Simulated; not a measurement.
# C2H6OSSi: energies of removing a hydrogen in Python

Aim: energies of removing a hydrogen, for C2H6OSSi, run from a script.

All numbers are computed with an electronic-structure code, driven from Python. Level of theory: r2SCAN+D3(BJ)/cc-pVDZ.

## (1) The system

Bond lengths: C1–C2 1.461 Å, C2–O3 1.433 Å, C2–Si4 1.867 Å, C2–S5 1.708 Å, Si4–S5 2.169 Å, C1–H6 1.089 Å, C1–H7 1.068 Å, C1–H8 1.155 Å, O3–H9 1.036 Å, Si4–H10 1.506 Å, Si4–H11 1.402 Å. Angles (14 of 20 angles, heavy atoms first): C1–C2–O3 112.0°, C1–C2–Si4 119.9°, C1–C2–S5 115.2°, O3–C2–Si4 116.1°, O3–C2–S5 114.1°, Si4–C2–S5 74.6°, C2–Si4–S5 49.4°, C2–S5–Si4 56.1°, C2–C1–H6 112.9°, C2–C1–H7 116.1°, C2–C1–H8 106.8°, C2–O3–H9 109.8°, C2–Si4–H10 115.0°, C2–Si4–H11 122.3°.

No structure file is read: the coordinates are typed or built in the script.

## (2) The code

File bde.py:

```python
# -*- coding: utf-8 -*-
"""X-H bond energies and deprotonation of C2H6OSSi without relaxation."""

import dft as az

BASIS_SET = "cc-pVDZ"
XC = "r2scan"
VDW = "d3bj"


def total_energy(molecule, charge=0, unpaired=0):
    calc = molecule.calculation().basis(gaussian=BASIS_SET).functional(XC, dispersion=VDW)
    if charge:
        calc = calc.charge(charge)
    if unpaired:
        calc = calc.spin("collinear", total=unpaired)
    return calc.run(threads=1, backend="cpu").report["free_energy_ev"]

def without(molecule, index):
    rest = az.Crystal.molecule()
    for i, site in enumerate(molecule.cartesian_sites):
        if i != index:
            rest = rest.atom(site.symbol, site.position_ang)
    return rest


def main():
    geometry_ang = [
        ("C", (-1.2466, -0.2202, 0.4967)),
        ("C", (0.1487, 0.1474, 0.2645)),
        ("O", (0.5168, 1.3337, 0.9792)),
        ("Si", (0.8938, -0.0527, -1.4352)),
        ("S", (1.2724, -1.1311, 0.408)),
        ("H", (-1.5007, -0.2754, 1.5545)),
        ("H", (-1.5916, -1.0957, -0.0091)),
        ("H", (-1.891, 0.6577, 0.1122)),
        ("H", (1.1486, 1.0888, 1.7632)),
        ("H", (0.2214, -1.0807, -2.3073)),
        ("H", (2.0936, 0.5712, -1.8061)),
    ]
    geometry = az.Crystal.molecule()
    for symbol, xyz in geometry_ang:
        geometry = geometry.atom(symbol, xyz)

    whole = total_energy(geometry, 0)
    hydrogen = total_energy(az.Crystal.molecule().atom("H", (0, 0, 0)), 0, 1)
    print(f"E(molecule) = {whole:.5f} eV, E(H) = {hydrogen:.5f} eV")
    for index in [7, 8, 10]:
        radical = total_energy(without(geometry, index), 0, 1)
        print(f"H{index}: homolysis {(radical + hydrogen - whole):.3f} eV")
        anion = total_energy(without(geometry, index), -1)
        print(f"H{index}: loss of a proton {(anion - whole):.3f} eV")


if __name__ == "__main__":
    main()
```

## (3) The input behind the calls

The engine receives this input (first run):

```yaml
crystal:
  periodic: [false, false, false]
  atoms:
    - { symbol: C, position_ang: [-1.2466, -0.2202, 0.4967] }
    - { symbol: C, position_ang: [0.1487, 0.1474, 0.2645] }
    - { symbol: O, position_ang: [0.5168, 1.3337, 0.9792] }
    - { symbol: Si, position_ang: [0.8938, -0.0527, -1.4352] }
    - { symbol: S, position_ang: [1.2724, -1.1311, 0.408] }
    - { symbol: H, position_ang: [-1.5007, -0.2754, 1.5545] }
    - { symbol: H, position_ang: [-1.5916, -1.0957, -0.0091] }
    - { symbol: H, position_ang: [-1.891, 0.6577, 0.1122] }
    - { symbol: H, position_ang: [1.1486, 1.0888, 1.7632] }
    - { symbol: H, position_ang: [0.2214, -1.0807, -2.3073] }
    - { symbol: H, position_ang: [2.0936, 0.5712, -1.8061] }
basis:
  gaussian:
    orbitals: cc-pVDZ
hamiltonian:
  xc: r2scan
  dispersion: d3bj
```

## (4) Launch

On the command line:

```
$ python bde.py
```

What it wrote:

```text
DeckWarning: the engine holds no damping parameters fitted to this dispersion correction and functional, so the run takes those fitted to r2scan beside the three-body term, which d3bj leaves out (hamiltonian.dispersion, under Limitations)
E(molecule) = -22927.20471 eV, E(H) = -13.58415 eV
H7: homolysis 4.457 eV
H7: loss of a proton 18.227 eV
H8: homolysis 4.227 eV
H8: loss of a proton 16.361 eV
H10: homolysis 3.568 eV
H10: loss of a proton 15.628 eV
```

(Warnings from the package without file and line.)

Wall time 2.1 min (1 thread of Arm Neoverse V1, shared host); peak memory 0.36 GiB.

## (5) Inputs of later runs

The engine's inputs for some of the other runs:

Run 2, against run 1:

```diff
@@ -4,11 +4 @@
-    - { symbol: C, position_ang: [-1.2466, -0.2202, 0.4967] }
-    - { symbol: C, position_ang: [0.1487, 0.1474, 0.2645] }
-    - { symbol: O, position_ang: [0.5168, 1.3337, 0.9792] }
-    - { symbol: Si, position_ang: [0.8938, -0.0527, -1.4352] }
-    - { symbol: S, position_ang: [1.2724, -1.1311, 0.408] }
-    - { symbol: H, position_ang: [-1.5007, -0.2754, 1.5545] }
-    - { symbol: H, position_ang: [-1.5916, -1.0957, -0.0091] }
-    - { symbol: H, position_ang: [-1.891, 0.6577, 0.1122] }
-    - { symbol: H, position_ang: [1.1486, 1.0888, 1.7632] }
-    - { symbol: H, position_ang: [0.2214, -1.0807, -2.3073] }
-    - { symbol: H, position_ang: [2.0936, 0.5712, -1.8061] }
+    - { symbol: H, position_ang: [0.0, 0.0, 0.0] }
@@ -20,0 +11,3 @@
+magnetization:
+  spin_polarized: true
+  initial_magnetization: 1.0
```

Run 3, against run 1:

```diff
@@ -11 +10,0 @@
-    - { symbol: H, position_ang: [-1.891, 0.6577, 0.1122] }
@@ -20,0 +20,3 @@
+magnetization:
+  spin_polarized: true
+  initial_magnetization: 1.0
```

Run 6, against run 1:

```diff
@@ -12 +11,0 @@
-    - { symbol: H, position_ang: [1.1486, 1.0888, 1.7632] }
@@ -20,0 +20 @@
+total_charge: -1.0
```

## (6) What the script built

Run 8 starts from these 10 atoms:

```xyz
10

C    -1.247   -0.220    0.497
C     0.149    0.147    0.265
O     0.517    1.334    0.979
Si    0.894   -0.053   -1.435
S     1.272   -1.131    0.408
H    -1.501   -0.275    1.554
H    -1.592   -1.096   -0.009
H    -1.891    0.658    0.112
H     1.149    1.089    1.763
H     0.221   -1.081   -2.307
```

## (7) The engine's runs

The 8 runs, in the order started:

| run | system | unpaired or total moment | energy (eV) | <S²> | SCF cycles | CPU time (s) |
| --- | --- | --- | --- | --- | --- | --- |
| 1 | C2H6OSSi | not set | -22927.2047 | 0.00 | 18 | 9.7 |
| 2 | H | 1 | -13.5842 | 0.75 | 5 | 0.3 |
| 3 | C2H5OSSi | 1 | -22909.1631 | 0.76 | 23 | 19 |
| 4 | C2H5OSSi, charge -1 | not set | -22908.9780 | 0.00 | 26 | 11 |
| 5 | C2H5OSSi | 1 | -22909.3933 | 0.76 | 58 | 46 |
| 6 | C2H5OSSi, charge -1 | not set | -22910.8442 | 0.00 | 20 | 9.2 |
| 7 | C2H5OSSi | 1 | -22910.0526 | 0.76 | 26 | 22 |
| 8 | C2H5OSSi, charge -1 | not set | -22911.5764 | 0.00 | 18 | 9.2 |

Totals carry meaning only in balanced differences at one level of theory.

## (8) What came out

```
                                              quantity                           value
weakest bond to hydrogen among those tried (homolysis)  H10 (counted from 0), 3.568 eV
            easiest loss of a proton among those tried                  H10, 15.628 eV
                                         runs compared                               8
```

**Reading.** The fragments aren't relaxed and zero-point energy is left out, so these aren't bond dissociation enthalpies. Losing a bare proton in the gas phase costs far more than homolysis, as charges must be parted. All 8 runs converged, in 5 to 58 cycles. Caveats:
- Total energies depend on the basis set; only differences at equal settings carry meaning.
- The geometry is a force-field or estimated start, not a minimum of this method, and the basis set is short of its limit. All parts are taken at fixed geometry, without zero-point energy.
- Anions want diffuse functions, which this basis lacks.
